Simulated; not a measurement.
# SnW4: from a guess to a relaxed structure, part 2 of 2

The task: take a trial cell of SnW4 to zero force and stress.

DFT PBE, scalar-relativistic, plane waves, PAW.

### Step 4. Full relaxation

The end of the coarse run is made exact in the group found at a tolerance of 0.06 Å and reduced to its primitive cell.

Input file input.yaml:

```yaml
crystal:
  lattice:
    - [0.0, 3.7742142973, 3.7742142973]
    - [3.7742142973, 0.0, 3.7742142973]
    - [3.7742142973, 3.7742142973, 0.0]
  atoms:
    - { symbol: Sn, position: [0.25, 0.25, 0.25] }
    - { symbol: W, position: [0.8728498351, 0.3814504948, 0.8728498351] }
    - { symbol: W, position: [0.8728498351, 0.8728498351, 0.8728498351] }
    - { symbol: W, position: [0.3814504948, 0.8728498351, 0.8728498351] }
    - { symbol: W, position: [0.8728498351, 0.8728498351, 0.3814504948] }
basis:
  ecutwfc: 420
kpoints:
  mp_grid: { grid: [10, 10, 10] }
hamiltonian:
  xc: pbe
scf:
  occupations: { method: gaussian, width: 0.1 }
output:
  forces: true
  stress: true
  eigenvalues: true
relax:
  adjacent_minimum: "off"
  f_tol: 0.01
  max_steps: 80
  cell: { stress_tol: 0.05 }
```

Run with:

```
$ dft run input.yaml --threads 1 --pin off --max-ram 2560MiB --backend cpu --events-out ev --progress --plain --runs-dir out
```

The program printed:

```text
Warning: RAYON_NUM_THREADS=1 ignored (pool sized by the plan → 1); use --threads N
Engine: dft, aarch64-unknown-linux-gnu
Pseudopotentials: kind: paw
Pseudopotential: Sn, paw, valence charge 14, recommended cutoff 420 eV (normal), Sn.paw
Pseudopotential: W, paw, valence charge 14, recommended cutoff 420 eV (normal), W.paw
Functional definition: PBE
  parameter kappa = 0.804
  parameter beta = 0.06672455060314922
  exchange = pbe_x(kappa = kappa, mu = beta*pi^2/3)
  correlation = pbe_c(beta = beta)
Crystal: 5 atoms, lattice volume = 107.525 Å³
Basis set: ecut = 420 eV, 2085 PW (Γ), exchange–correlation on 72×72×72 points (8 copies of the dense FFT grid, shifted against one another)
Bands: 42, of which v1, the nominal top of the filled ones, is band 35 counted from 1 (34 counted from 0)
Symmetry: 24 space group operations
Space group: F-43m (ITA 216), of the structure as read, at distance tolerance 4.8e-5 Å
k-points: 47 of 1000 (time reversal used)
Non-local potential: Sn, projectors of the file, l = 0: 2, l = 1: 2, l = 2: 2, l = 3: 2
Non-local potential: W, projectors of the file, l = 0: 3, l = 1: 2, l = 2: 2, l = 3: 1
PAW form: soft (Blöchl's): semilocal exchange-correlation on the pseudo side does not see the compensation charge
PAW one-centre angular grid: Sn, 590 points (default); XC on 64 Gauss nodes
PAW one-centre angular grid: W, 590 points (default); XC on 64 Gauss nodes
Initial density: superposition of atomic densities (neutral atoms: chi_scale 0, normalization atom), corrected by the library's trained network
Initial wavefunctions: pseudopotential atomic-orbital guess
Functional: x = pbe(κ = 0.804, μ = 0.2195149727645171), c = pbe(β = 0.06672455060314922)
SCF iter   1: F=—  HF=-47557.421685 eV  |F-HF|=—  |Δ(HF+E_count)|=         —  Δρ=7.39e-3  dr2=1.37e-1  ethr=1.77e-3  ⟨swp⟩=6.4  Hψ=7479  notcnv=0
preconditioner: auto → LDOS  [metal: Δε(μ)=0.006 eV  Ē_g=9.314 eV  σ=0.100 eV  W_gap=0.03  n_scr=26 (ndim 8)  ℏωp=22.1 eV  f_vac=0.033  D(μ)=6.36/eV (n_scr^D=58)  β→1.0]
SCF iter   2: F=—  HF=-47557.398503 eV  |F-HF|=—  |Δ(HF+E_count)|=   2.32e-2  Δρ=4.21e-3  dr2=3.22e-2  ethr=1.95e-4  ⟨swp⟩=2.0  Hψ=3280  notcnv=0  defer=53
SCF iter   3: F=—  HF=-47557.392577 eV  |F-HF|=—  |Δ(HF+E_count)|=   5.93e-3  Δρ=1.44e-3  dr2=5.63e-3  ethr=4.60e-5  ⟨swp⟩=2.0  Hψ=3168  notcnv=0  defer=53
SCF iter   4: F=—  HF=-47557.391625 eV  |F-HF|=—  |Δ(HF+E_count)|=   9.53e-4  Δρ=4.44e-4  dr2=3.67e-4  ethr=8.04e-6  ⟨swp⟩=2.0  Hψ=3029  notcnv=0  defer=53
SCF iter   5: F=—  HF=-47557.391588 eV  |F-HF|=—  |Δ(HF+E_count)|=   3.69e-5  Δρ=9.76e-5  dr2=9.95e-6  ethr=5.25e-7  ⟨swp⟩=2.0  Hψ=2562  notcnv=0  defer=53
SCF iter   6: F=—  HF=-47557.391584 eV  |F-HF|=—  |Δ(HF+E_count)|=   3.79e-6  Δρ=1.64e-5  dr2=2.43e-7  ethr=1.42e-8  ⟨swp⟩=2.0  Hψ=2609  notcnv=0  defer=53
SCF iter   7: F=-47557.391584 eV  HF=-47557.391584 eV  |F-HF|=2.83e-9  |Δ(HF+E_count)|=   1.37e-7  Δρ=3.74e-6  dr2=1.28e-8  ethr=1.43e-10  ⟨swp⟩=10.8  Hψ=9135  notcnv=0
SCF 1 converged in 7 iterations: F = -47557.391584 eV  dr2 = 1.28e-8
relax step   1: F+E_penalty+E_count = -47557.39158406 eV  Δ(F+E_penalty+E_count) = +0.000e0 eV  max|allowed force component| = 9.143e-2 eV/Å  Δτ_max = 0.0000 Å  P = -0.376 GPa  Ω = 107.525 Å³  (7 SCF iters, dr2 threshold 1.00e-7 eV, accepted)
Crystal: 5 atoms, lattice volume = 107.013 Å³
Initial density: handed on by an earlier stage of this run
Initial wavefunctions: those handed on with the density
iter 1 solved again at ethr=7.26e-6 eV; its pass at ethr=3.10e-3 eV (dr2=5.08e-3 eV) is discarded
SCF iter   1: F=—  HF=-47557.394504 eV  |F-HF|=—  |Δ(HF+E_count)|=         —  Δρ=1.66e-3  dr2=5.57e-3  ethr=7.26e-6  ⟨swp⟩=2.6  Hψ=8404  notcnv=0
preconditioner: auto → LDOS  [metal: Δε(μ)=0.007 eV  Ē_g=9.405 eV  σ=0.100 eV  W_gap=0.04  n_scr=26 (ndim 8)  ℏωp=22.1 eV  f_vac=0.030  D(μ)=6.67/eV (n_scr^D=64)  β→1.0]
SCF iter   2: F=—  HF=-47557.393675 eV  |F-HF|=—  |Δ(HF+E_count)|=   8.29e-4  Δρ=1.06e-3  dr2=2.61e-3  ethr=7.26e-6  ⟨swp⟩=2.1  Hψ=3123  notcnv=0
SCF iter   3: F=—  HF=-47557.393183 eV  |F-HF|=—  |Δ(HF+E_count)|=   4.92e-4  Δρ=2.52e-4  dr2=1.38e-4  ethr=3.73e-6  ⟨swp⟩=2.0  Hψ=3133  notcnv=0
SCF iter   4: F=—  HF=-47557.393158 eV  |F-HF|=—  |Δ(HF+E_count)|=   2.49e-5  Δρ=5.54e-5  dr2=3.80e-6  ethr=1.97e-7  ⟨swp⟩=2.0  Hψ=3046  notcnv=0
SCF iter   5: F=-47557.393158 eV  HF=-47557.393158 eV  |F-HF|=3.50e-8  |Δ(HF+E_count)|=   5.47e-7  Δρ=8.69e-6  dr2=6.08e-8  ethr=7.14e-10  ⟨swp⟩=7.4  Hψ=9178  notcnv=0
SCF 2 converged in 5 iterations: F = -47557.393158 eV  dr2 = 6.08e-8
relax step   2: F+E_penalty+E_count = -47557.39315827 eV  Δ(F+E_penalty+E_count) = -1.574e-3 eV  max|allowed force component| = 2.291e-2 eV/Å  Δτ_max = 0.0069 Å  P = +0.559 GPa  Ω = 107.013 Å³  energy of the carried Pulay correction = +1.669e-4 eV  (5 SCF iters, dr2 threshold 5.00e-7 eV, accepted)
Crystal: 5 atoms, lattice volume = 107.420 Å³
iter 1 solved again at ethr=3.09e-7 eV; its pass at ethr=3.10e-3 eV (dr2=2.16e-4 eV) is discarded
SCF iter   1: F=—  HF=-47557.393759 eV  |F-HF|=—  |Δ(HF+E_count)|=         —  Δρ=2.82e-4  dr2=2.16e-4  ethr=3.09e-7  ⟨swp⟩=2.5  Hψ=9560  notcnv=0
preconditioner: auto → LDOS  [metal: Δε(μ)=0.010 eV  Ē_g=9.384 eV  σ=0.100 eV  W_gap=0.06  n_scr=26 (ndim 8)  ℏωp=22.1 eV  f_vac=0.031  D(μ)=6.73/eV (n_scr^D=64)  β→1.0]
SCF iter   2: F=—  HF=-47557.393703 eV  |F-HF|=—  |Δ(HF+E_count)|=   5.63e-5  Δρ=1.47e-4  dr2=3.46e-5  ethr=3.08e-7  ⟨swp⟩=2.0  Hψ=2720  notcnv=0
SCF iter   3: F=—  HF=-47557.393699 eV  |F-HF|=—  |Δ(HF+E_count)|=   3.93e-6  Δρ=5.41e-5  dr2=8.50e-6  ethr=4.94e-8  ⟨swp⟩=2.0  Hψ=3222  notcnv=0
SCF iter   4: F=—  HF=-47557.393697 eV  |F-HF|=—  |Δ(HF+E_count)|=   1.91e-6  Δρ=1.68e-5  dr2=7.35e-7  ethr=1.21e-8  ⟨swp⟩=2.0  Hψ=3069  notcnv=0
SCF iter   5: F=-47557.393697 eV  HF=-47557.393697 eV  |F-HF|=8.88e-9  |Δ(HF+E_count)|=   1.69e-7  Δρ=3.51e-6  dr2=2.86e-8  ethr=7.14e-10  ⟨swp⟩=5.7  Hψ=7044  notcnv=0
SCF 3 converged in 5 iterations: F = -47557.393697 eV  dr2 = 2.86e-8
relax step   3: F+E_penalty+E_count = -47557.39369705 eV  Δ(F+E_penalty+E_count) = -5.388e-4 eV  max|allowed force component| = 3.296e-3 eV/Å  Δτ_max = 0.0006 Å  P = -0.073 GPa  Ω = 107.420 Å³  energy of the carried Pulay correction = +3.425e-5 eV  (5 SCF iters, dr2 threshold 5.00e-7 eV, accepted)
Crystal: 5 atoms, lattice volume = 107.366 Å³
iter 1 solved again at ethr=1.58e-8 eV; its pass at ethr=3.10e-3 eV (dr2=1.11e-5 eV) is discarded
SCF iter   1: F=—  HF=-47557.393740 eV  |F-HF|=—  |Δ(HF+E_count)|=         —  Δρ=7.36e-5  dr2=1.17e-5  ethr=1.58e-8  ⟨swp⟩=2.0  Hψ=8716  notcnv=0
preconditioner: auto → LDOS  [metal: Δε(μ)=0.009 eV  Ē_g=9.393 eV  σ=0.100 eV  W_gap=0.05  n_scr=26 (ndim 8)  ℏωp=22.1 eV  f_vac=0.031  D(μ)=6.71/eV (n_scr^D=64)  β→1.0]
SCF iter   2: F=—  HF=-47557.393731 eV  |F-HF|=—  |Δ(HF+E_count)|=   8.90e-6  Δρ=4.78e-5  dr2=5.01e-6  ethr=1.58e-8  ⟨swp⟩=2.1  Hψ=3122  notcnv=0
SCF iter   3: F=—  HF=-47557.393730 eV  |F-HF|=—  |Δ(HF+E_count)|=   9.39e-7  Δρ=1.13e-5  dr2=2.97e-7  ethr=7.16e-9  ⟨swp⟩=2.0  Hψ=3137  notcnv=0
SCF iter   4: F=-47557.393730 eV  HF=-47557.393730 eV  |F-HF|=3.81e-9  |Δ(HF+E_count)|=   6.32e-8  Δρ=2.71e-6  dr2=9.96e-9  ethr=1.88e-11  ⟨swp⟩=3.9  Hψ=8362  notcnv=0
SCF 4 converged in 4 iterations: F = -47557.393730 eV  dr2 = 9.96e-9
relax step   4: F+E_penalty+E_count = -47557.39373011 eV  Δ(F+E_penalty+E_count) = -3.306e-5 eV  max|allowed force component| = 4.780e-5 eV/Å  Δτ_max = 0.0003 Å  P = -0.001 GPa  Ω = 107.366 Å³  energy of the carried Pulay correction = +5.167e-5 eV  (4 SCF iters, dr2 threshold 1.32e-8 eV, accepted)
Initial wavefunctions: pseudopotential atomic-orbital guess (no wavefunctions were taken with the density)
iter 1 solved again at ethr=2.81e-8 eV; its pass at ethr=3.10e-3 eV (dr2=1.96e-5 eV) is discarded
SCF iter   1: F=—  HF=-47557.393669 eV  |F-HF|=—  |Δ(HF+E_count)|=         —  Δρ=4.67e-6  dr2=1.24e-8  ethr=2.81e-8  ⟨swp⟩=4.5  Hψ=14232  notcnv=0
preconditioner: auto → LDOS  [metal: Δε(μ)=0.009 eV  Ē_g=9.384 eV  σ=0.100 eV  W_gap=0.05  n_scr=26 (ndim 8)  ℏωp=22.1 eV  f_vac=0.031  D(μ)=6.71/eV (n_scr^D=64)  β→1.0]
SCF iter   2: F=—  HF=-47557.393669 eV  |F-HF|=—  |Δ(HF+E_count)|=   2.94e-7  Δρ=1.41e-6  dr2=1.52e-9  ethr=1.78e-11  ⟨swp⟩=3.3  Hψ=4526  notcnv=0
SCF iter   3: F=—  HF=-47557.393669 eV  |F-HF|=—  |Δ(HF+E_count)|=  8.73e-11  Δρ=5.09e-7  dr2=6.10e-10  ethr=2.18e-12  ⟨swp⟩=2.0  Hψ=3431  notcnv=0
SCF iter   4: F=—  HF=-47557.393669 eV  |F-HF|=—  |Δ(HF+E_count)|=  1.67e-10  Δρ=2.60e-7  dr2=6.90e-11  ethr=1.00e-12  ⟨swp⟩=2.0  Hψ=2902  notcnv=0
SCF iter   5: F=-47557.393669 eV  HF=-47557.393669 eV  |F-HF|=1.46e-11  |Δ(HF+E_count)|=  1.46e-11  Δρ=6.98e-8  dr2=6.24e-12  ethr=1.00e-12  ⟨swp⟩=5.7  Hψ=7105  notcnv=0
SCF 5 converged in 5 iterations: F = -47557.393669 eV  dr2 = 6.24e-12
relax step   5: F+E_penalty+E_count = -47557.39366858 eV  Δ(F+E_penalty+E_count) = +6.153e-5 eV  max|allowed force component| = 9.930e-6 eV/Å  Δτ_max = 0.0000 Å  P = -0.000 GPa  Ω = 107.366 Å³  stress off target by 4.30e-4 GPa  SCF on the basis re-selected at this cell (its energy is not comparable with the rows above)  (5 SCF iters)
basis re-selected at this cell: Δ(F+E_penalty+E_count) = +6.153e-5 eV, ΔP = +0.000 GPa vs the last step (what re-selecting the basis moved, of the pressure what is left beyond the Pulay correction that the steps carried, after the strain that the cell walked since its last selection, with what the two solves' SCF thresholds leave and, on support functions, any second-order correction that the steps lacked; it is no measure of the basis error at this ecutwfc). This SCF's stress stands 4.30e-4 GPa from its target on what of the cell is left free (relax.cell.stress_tol is 5.00e-2 GPa) and its largest allowed force component is 9.93e-6 eV/Å (relax.f_tol is 1.00e-2 eV/Å): within both
SCF converged after 5 iterations
Free energy (F): -47557.393669 eV
Harris-Foulkes:  -47557.393669 eV  (|F-HF|=1.46e-11)
Internal energy: -47557.360104 eV  (E = F + TS)
E sigma→0 (E₀):  -47557.376886 eV
Entropy (-TS):   -0.033565 eV (-6.713 meV/atom)
Fermi energy:    15.202418 eV
--- Per-component energies (eV) ---
  E_band       = -732.597536
  E_kinetic    = 1982.221885
  E_local      = -4886.117429  (includes V_loc(G=0)·N_el)
  E_nonlocal   = -20.896953
  E_hartree    = 2048.939148
  E_xc         = -1443.084075
  E_vxc        = -1042.279778  (∫ρ·V_xc dr)
  E_paw        = -38392.182512  (= ΣΔE_a)
  E_vpaw       = -863.403218  (= ΣTr[D̂ρ^β])
  E_aug_tail   = -0.000234  (compensation charges beyond the density's cutoff)
  E_ewald      = -6846.239935
  E_smearing   = -0.033565  (= −TS)
  E_closure    = 0.000000  (closes the sum)
  Σ components = -47557.393669   (vs F -47557.393669, Δ=0.00e0)
--- Forces (eV/Å), atoms counted from 1 ---
  atom   1  Sn    -0.00000000     0.00000000     0.00000000
  atom   2  W     -0.00000993     0.00000993    -0.00000993
  atom   3  W      0.00000993     0.00000993     0.00000993
  atom   4  W      0.00000993    -0.00000993    -0.00000993
  atom   5  W     -0.00000993    -0.00000993     0.00000993
  max |Σ_I F_I| component: 1.33e-16 eV/Å
--- Stress (GPa, compression-positive) ---
       -0.000430       0.000000       0.000000
        0.000000      -0.000430       0.000000
        0.000000       0.000000      -0.000430
  P = ⅓ Tr σ = -0.0004 GPa (-0.004 kbar)
--- Band table (eV; the first three rows and the last of 47) ---
  k-point 0: bands = ["-58.5369", "-58.3662", "-58.3662", "-58.3662", "-23.8673", "-23.1795", "-23.1795", "-23.1795", "-22.9716", "-22.9716", "-22.3495", "-22.3495", "-22.3495", "-22.0225", "-22.0225", "-22.0225", "-6.1858", "-6.1858", "-6.1765", "-6.1765", "-6.1765", "5.7967", "8.5489", "10.7812", "10.7812", "10.7812", "11.4704", "11.4704", "11.4704", "12.6391", "12.6391", "14.9677", "16.3364", "16.3364", "16.3364", "17.5983", "17.5983", "17.5983", "17.6752", "17.6752", "17.6752", "17.9075"]
  k-point 1: bands = ["-58.5340", "-58.3692", "-58.3662", "-58.3662", "-23.8418", "-23.1722", "-23.1678", "-23.1678", "-22.9658", "-22.9658", "-22.3637", "-22.3637", "-22.3495", "-22.0622", "-22.0280", "-22.0280", "-6.1861", "-6.1861", "-6.1767", "-6.1764", "-6.1764", "5.8839", "8.6192", "10.7608", "10.8484", "10.8484", "11.4268", "11.5513", "11.5513", "12.6860", "12.6860", "14.9988", "16.0694", "16.0694", "16.1248", "17.4224", "17.4224", "17.5766", "17.5874", "17.6846", "17.6846", "18.1241"]
  k-point 2: bands = ["-58.5259", "-58.3775", "-58.3662", "-58.3662", "-23.7727", "-23.1469", "-23.1385", "-23.1385", "-22.9445", "-22.9445", "-22.4071", "-22.4071", "-22.3495", "-22.1751", "-22.0410", "-22.0410", "-6.1868", "-6.1868", "-6.1771", "-6.1762", "-6.1762", "6.1304", "8.7796", "10.7005", "11.0357", "11.0357", "11.3890", "11.7681", "11.7681", "12.8460", "12.8460", "14.7870", "15.5268", "15.5268", "15.9611", "16.9531", "16.9531", "17.0909", "17.5208", "17.6945", "17.6945", "18.4509"]
  k-point 46: bands = ["-58.4731", "-58.4311", "-58.3662", "-58.3662", "-23.3151", "-23.1690", "-22.9864", "-22.9585", "-22.8152", "-22.7792", "-22.6608", "-22.6477", "-22.4866", "-22.4752", "-22.1669", "-22.1638", "-6.1910", "-6.1880", "-6.1771", "-6.1767", "-6.1764", "7.3449", "9.9505", "10.3704", "11.6217", "12.0840", "12.3812", "12.4709", "12.6793", "13.0509", "13.2014", "13.6299", "14.0661", "14.3240", "14.4844", "15.1331", "15.6240", "15.7598", "16.0507", "16.7231", "16.8986", "18.0108"]
--- Relaxed structure (4 steps of the walk, 4 accepted, 1 SCFs on fresh bases) ---
  F+E_penalty+E_count = -47557.39366858 eV   max|allowed force component| = 9.930e-6 eV/Å   (the final SCF, on the basis selected at the relaxed cell)
  cell:  # Å, volume = 107.3664 Å³
    - [-4.7896497109218544e-33, 3.7723572305391655, 3.7723572305391655]
    - [3.7723572305391655, -7.541150608685474e-33, 3.7723572305391655]
    - [3.7723572305391655, 3.7723572305391655, -4.789649710921855e-33]
  atoms:
    - { symbol: Sn, position: [0.24999999999999997, 0.24999999999999997, 0.24999999999999997] }
    - { symbol: W, position: [0.8723939066478986, 0.38281828005630414, 0.8723939066478986] }
    - { symbol: W, position: [0.8723939066478986, 0.8723939066478986, 0.8723939066478986] }
    - { symbol: W, position: [0.38281828005630414, 0.8723939066478986, 0.8723939066478986] }
    - { symbol: W, position: [0.8723939066478986, 0.8723939066478986, 0.38281828005630414] }
```

It took 1.8 min on 1 thread of Arm Neoverse V1, shared host; peak memory 0.47 GiB.

The steps of the relaxation:

```
step  E - E(step 1) (eV/cell)  largest force component (eV/Å)  pressure (GPa)  volume (Å³)
   1                   0.0000                          0.0914           -0.38       107.53
   2                  -0.0016                          0.0229            0.56       107.01
   3                  -0.0021                          0.0033           -0.07       107.42
   4                  -0.0021                          0.0000            0.00       107.37
   5                  -0.0021                          0.0000            0.00       107.37
```

Step 1 is the start. Step 5 repeats the geometry before it on a plane-wave basis chosen anew for that cell, so its energy need not be comparable with the rows above.

Lengths and angles in the start's conventional setting:

|  | before | after | change |
| --- | --- | --- | --- |
| a (Å) | 7.548 | 7.545 | 0.0 % |
| b (Å) | 7.548 | 7.545 | 0.0 % |
| c (Å) | 7.548 | 7.545 | 0.0 % |
| volume (Å³/atom) | 21.51 | 21.47 | -0.1 % |
| shortest distance (Å) | 2.623 | 2.612 | -0.4 % |
| space group (0.01 Å) | F-43m | F-43m | same |

The run keeps the 24 symmetry operations of the start, so it could not have lowered the symmetry.

### Step 5. Changing settings: ecutrho_ratio 6, dispersion d4, scf.algorithm direct_min

Input file input.yaml:

```yaml
crystal:
  lattice:
    - [0.0, 3.7723572305, 3.7723572305]
    - [3.7723572305, 0.0, 3.7723572305]
    - [3.7723572305, 3.7723572305, 0.0]
  atoms:
    - { symbol: Sn, position: [0.25, 0.25, 0.25] }
    - { symbol: W, position: [0.8723939066, 0.3828182801, 0.8723939066] }
    - { symbol: W, position: [0.8723939066, 0.8723939066, 0.8723939066] }
    - { symbol: W, position: [0.3828182801, 0.8723939066, 0.8723939066] }
    - { symbol: W, position: [0.8723939066, 0.8723939066, 0.3828182801] }
basis:
  ecutwfc: 420
  ecutrho_ratio: 6
kpoints:
  mp_grid: { grid: [10, 10, 10] }
hamiltonian:
  xc: pbe
  dispersion: d4
scf:
  occupations: { method: gaussian, width: 0.1 }
  algorithm: direct_min
output:
  forces: true
  eigenvalues: true
  stress: true
```

Run with:

```
$ dft run input.yaml --threads 1 --pin off --max-ram 2560MiB --backend cpu --events-out ev --progress --plain --runs-dir out
```

The program printed, cut to the lines that bear on the results:

```text
Warning: RAYON_NUM_THREADS=1 ignored (pool sized by the plan → 1); use --threads N
[...]
[... 4 set-up lines as earlier in the session ...]
[...]
Crystal: 5 atoms, lattice volume = 107.366 Å³
Basis set: ecut = 420 eV, 2085 PW (Γ), exchange–correlation on 90×90×90 points (8 copies of the dense FFT grid, shifted against one another)
Bands: 42, of which v1, the nominal top of the filled ones, is band 35 counted from 1 (34 counted from 0)
[... 2 set-up lines as earlier in the session ...]
k-points: 47 of 1000 (time reversal used)
[...]
SCF converged after 6 iterations
Stability not checked: this state was not tested for a lower state beside it, because a direct minimisation reached the state, and no test of it is asked (direct_minimisation; see scf.lower_state_search)
Free energy (F): -47560.062612 eV
[...]
E sigma→0 (E₀):  -47560.045830 eV
Entropy (-TS):   -0.033564 eV (-6.713 meV/atom)
Fermi energy:    15.202394 eV
[...]
--- Forces (eV/Å), atoms counted from 1 ---
  atom   1  Sn    -0.00000000     0.00000000     0.00000000
  atom   2  W      0.00687580    -0.00687580     0.00687580
  atom   3  W     -0.00687580    -0.00687580    -0.00687580
  atom   4  W     -0.00687580     0.00687580     0.00687580
  atom   5  W      0.00687580     0.00687580    -0.00687580
[...]
--- Stress (GPa, compression-positive) ---
       -3.934058       0.000000       0.000000
        0.000000      -3.934058      -0.000000
        0.000000      -0.000000      -3.934058
  P = ⅓ Tr σ = -3.9341 GPa (-39.341 kbar)
--- Band table (eV; the first three rows and the last of 47) ---
[...]
```

Wall time 73 s (1 thread of Arm Neoverse V1, shared host); peak memory 0.73 GiB.

| run | ending | energy change | pressure (GPa) | gap (eV) | force (eV/Å) | cycles | time |
| --- | --- | --- | --- | --- | --- | --- | --- |
| step 4 | converged | 0 | 0.0 | 0.00 | 0.00 | - | 1.8 min |
| variant | converged | -533.8 meV/atom (offset of the dispersion model) | -3.9 | 0.00 | 0.01 | 6 | 73 s |

Changing the numerical grids, dispersion term and solver moves the energy by -533.8 meV/atom, and the pressure goes from 0.0 to -3.9 GPa.

### Step 6. Results

This closing draws on all 2 parts. Changes of volume or cell count from the first structure of part 1.

| quantity | value |
| --- | --- |
| symmetry at the end (tolerance 0.05 Å) | space group F-43m (No. 216) |
| conventional cell | a = 7.545 Å, b = 7.545 Å, c = 7.545 Å, α = 90.00°, β = 90.00°, γ = 90.00° |
| volume | 21.47 Å³/atom |
| energy over the elements, grey Sn | +1.23 eV/atom |
| gap on the mesh | none (metal) |

The space group F-43m (No. 216) is kept, and the volume per atom shrinks by 2.4 % from the first guess. The formation energy is positive, so the separate elements lie lower. No finished test with a distortion of lower symmetry is shown, so the end may be a saddle point. Spin-orbit coupling is left out for W. Where forces pass 15 eV/Å atoms stand far too close, the PAW spheres overlap strongly and those numbers are rough.
